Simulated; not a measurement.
# MgBr2: a single-point run

Aim: a sound single-point run of MgBr2. The structure is shown as the input types it.

The COD entry's cell or inner coordinates are ideal or old and differ from later refinements, so a difference from it is no clean test against experiment.

Computed with an electronic-structure code (density functional or hybrid calculation with the settings of its input, plane waves, unless a step's input says otherwise).

3 further runs of the same task are left out: 1 for a known fault of the program, 2 that didn't finish.

## Step 1: Starting point

It takes space group P-3m1 (No. 164, trigonal). The conventional cell has a = 3.827 Å, b = 3.827 Å, c = 6.270 Å, α = 90.00°, β = 90.00°, γ = 120.00°. Around Mg (site symmetry -3m) lie 6 Br at 2.67 Å. Br (site symmetry 3m) is surrounded by 3 Mg at 2.67 Å.

As a file:

```xyz
3
Lattice="3.8272 0.0000 0.0000 -1.9136 3.3145 0.0000 0.0000 0.0000 6.2705" Properties=species:S:1:pos:R:3 pbc="T T T"
Mg    0.0000    0.0000    0.0000
Br    0.0000    2.2097    1.4999
Br    1.9136    1.1048    4.7706
```

## Step 2: The run

File input.yaml:

```yaml
crystal:
  lattice:
    - [3.8272282002, 0.0, 0.0]
    - [-1.9136141001, 3.3144768474, 0.0]
    - [0.0, 0.0, 6.2704687788]
  atoms:
    - { symbol: Mg, position: [0.0, 0.0, 0.0] }
    - { symbol: Br, position: [0.3333333333, 0.6666666667, 0.2391986171] }
    - { symbol: Br, position: [0.6666666667, 0.3333333333, 0.7608013829] }
kpoints:
  mp_grid: { grid: [2, 4, 6] }
hamiltonian:
  xc: r2scan
scf:
  occupations: { method: fixed }
  n_extra_bands: 4
output:
  forces: true
  stress: true
  eigenvalues: true
```

Started as:

```console
$ dft run input.yaml --threads 4 --pin off --max-ram 3686MiB --backend cpu --events-out ev --progress --plain --runs-dir out
```

**Question.** How will this run end, and is anything wrong with its input?

The program finished normally, with warnings (symmetry narrowed by mesh). Its log warns: «crystal.symmetry: narrowed to the stabiliser of the k-point mesh — unitary ops 12 → 4; excluded 8 operations that carry a point of the 2×4×6 mesh (shift [0, 0 ...»

In the input, kpoints.mp_grid.grid is [2, 4, 6]. Unequal divisions along equivalent axes break the crystal's symmetry in the sampling.

To check: set kpoints.mp_grid.grid to [4, 4, 4].

Time and hardware: of two timed runs behind this (inputs of 3 atoms), the shorter took 0.97 s of wall time and the longer 1.3 s, on 4 threads (processor not recorded). The program was a development build.
